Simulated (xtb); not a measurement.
# CH4FNSi (SMILES C=N[SiH2]F) at GFN2-xTB

Aim: an optimisation with harmonic vibrations of CH4FNSi. 

The calculation is run with xtb 6.7.1 later snapshot.

2 further runs of the same task are left out: 2 set aside as unsound or not needed.

## Step 1: The structure to begin with

CH4FNSi has 8 atoms, charge 0, and is taken as a singlet. As SMILES, `C=N[SiH2]F`. All atoms were displaced at random from a relaxed shape. The run starts from this shape.

Bond lengths: C1–N2 1.192 Å, N2–Si3 1.746 Å, Si3–F4 1.727 Å, C1–H5 1.030 Å, C1–H6 1.184 Å, Si3–H7 1.450 Å, Si3–H8 1.359 Å. Angles: C1–N2–Si3 128.4°, N2–Si3–F4 114.5°, N2–C1–H5 135.4°, N2–C1–H6 109.2°, N2–Si3–H7 106.4°, N2–Si3–H8 105.8°, F4–Si3–H7 104.0°, F4–Si3–H8 105.0°, H5–C1–H6 113.2°, H7–Si3–H8 121.6°.

## Step 2: An optimisation with harmonic vibrations at GFN2-xTB

The input, xtb.inp:

```
$chrg 0
$spin 0
$end
```

The input, input.xyz:

```xyz
8

C     -0.694780     1.287780    -0.119660
N      0.080160     0.621780     0.493540
Si     0.537870    -1.040670     0.218930
F     -0.092300    -1.727340    -1.235150
H     -1.192470     1.195850    -1.017190
H     -0.651440     2.402050     0.278740
H      1.973540    -1.041580     0.014860
H     -0.039060    -1.753190     1.222500
```

Launch:

```
xtb -I xtb.inp --ohess normal -P 1 -- input.xyz > out.txt
```

Output:

```text
* xtb version 6.7.1
[...]
          :  # basis functions                  26          :
[...]
          :  # electrons                        24          :
[...]
          :  Hamiltonian                  GFN2-xTB          :
[...]
          :  net charge                          0          :
          :  unpaired electrons                  0          :
[...]
   *** convergence criteria satisfied after 12 iterations ***
[...]
   *** GEOMETRY OPTIMIZATION CONVERGED AFTER 12 ITERATIONS ***
[...]
   *** convergence criteria satisfied after 3 iterations ***
[...]
         ::                     SUMMARY                     ::
         :::::::::::::::::::::::::::::::::::::::::::::::::::::
         :: total energy             -13.610484965149 Eh    ::
         :: gradient norm              0.000293501729 Eh/a0 ::
         :: HOMO-LUMO gap              2.739609974408 eV    ::
         ::.................................................::
         :: SCC energy               -13.741777247784 Eh    ::
         :: -> isotropic ES            0.033939635485 Eh    ::
         :: -> anisotropic ES          0.002308508973 Eh    ::
         :: -> anisotropic XC          0.010128609334 Eh    ::
         :: -> dispersion             -0.003793693764 Eh    ::
         :: repulsion energy           0.131292282635 Eh    ::
         :: add. restraining           0.000000000000 Eh    ::
         :: total charge              -0.000000000000 e     ::
         :::::::::::::::::::::::::::::::::::::::::::::::::::::
[...]
        12        2.0000           -0.3787479             -10.3063 (HOMO)
        13                         -0.2780691              -7.5666 (LUMO)
[...]
     #   Z          covCN         q      C6AA      α(0)
     1   6          2.807     0.061    26.626     8.454
     2   7          1.731    -0.279    27.997     7.829
     3  14          3.417     0.552   103.979    19.997
     4   9          0.705    -0.285    12.160     4.118
     5   1          0.924     0.030     2.586     2.515
     6   1          0.925     0.053     2.278     2.360
     7   1          0.922    -0.066     4.519     3.324
     8   1          0.922    -0.067     4.523     3.326
[...]
molecular dipole:
                 x           y           z       tot (Debye)
 q only:        0.100       0.358       0.370
   full:       -0.065       0.434       0.162       1.188
molecular quadrupole (traceless):
[...]
          | TOTAL ENERGY              -13.610484965149 Eh   |
          | TOTAL ENTHALPY            -13.555694211194 Eh   |
          | TOTAL FREE ENERGY         -13.591065686375 Eh   |
          | GRADIENT NORM               0.000293494610 Eh/α |
[...]
```

Standard error:

```text
normal termination of xtb
```

It also wrote vibspectrum:

```text
$vibrational spectrum
#  mode     symmetry     wave number   IR intensity    selection rules
#                         cm**(-1)      (km*mol⁻¹)        IR
     1                      -0.00         0.00000          -
     2                      -0.00         0.00000          -
     3                      -0.00         0.00000          -
     4                      -0.00         0.00000          -
     5                       0.00         0.00000          -
     6                       0.00         0.00000          -
     7        a            111.40        10.27285         YES
     8        a            140.70        22.79231         YES
     9        a            330.26        26.38646         YES
    10        a            359.15        12.08817         YES
    11        a            571.44       113.96682         YES
    12        a            613.74        62.13789         YES
    13        a            697.16       105.78771         YES
    14        a            732.00        81.87469         YES
    15        a            752.78       193.98116         YES
    16        a            841.58       354.58097         YES
    17        a           1004.23         8.67424         YES
    18        a           1143.88        19.10638         YES
    19        a           1452.50         0.00596         NO
    20        a           1774.47       138.45431         YES
    21        a           2375.12       333.50512         YES
    22        a           2386.52       115.10721         YES
    23        a           2876.40        82.46684         YES
    24        a           2966.74        47.33716         YES
$end
```

It took 0.16 s on 1 thread of Arm Neoverse V1, shared host.

## Step 3: Results

Level: GFN2-xTB.

| quantity | value |
| --- | --- |
| total energy at the end | -13.61048 Eh |
| dipole moment | 1.19 D |
| HOMO energy | -10.31 eV |
| LUMO energy | -7.57 eV |
| HOMO–LUMO gap | 2.74 eV |
| dispersion energy | -9.96 kJ/mol |
| mean polarisability (D4 model) | 51.9 bohr³ |
| lowest harmonic wavenumber | 111 cm⁻¹ |
| highest harmonic wavenumber | 2967 cm⁻¹ |
| zero-point energy | 126.4 kJ/mol |

In words: At the final geometry: Bond lengths: C1–N2 1.248 Å, N2–Si3 1.715 Å, Si3–F4 1.619 Å, C1–H5 1.094 Å, C1–H6 1.088 Å, Si3–H7 1.449 Å, Si3–H8 1.449 Å. Angles: C1–N2–Si3 135.5°, N2–Si3–F4 115.1°, N2–C1–H5 124.8°, N2–C1–H6 119.3°, N2–Si3–H7 106.4°, N2–Si3–H8 106.2°, F4–Si3–H7 105.1°, F4–Si3–H8 105.1°, H5–C1–H6 115.9°, H7–Si3–H8 119.4°. All 18 modes are real, so the shape is a minimum at this level. Mulliken charges run from -0.28 on F4 to +0.55 on Si3.
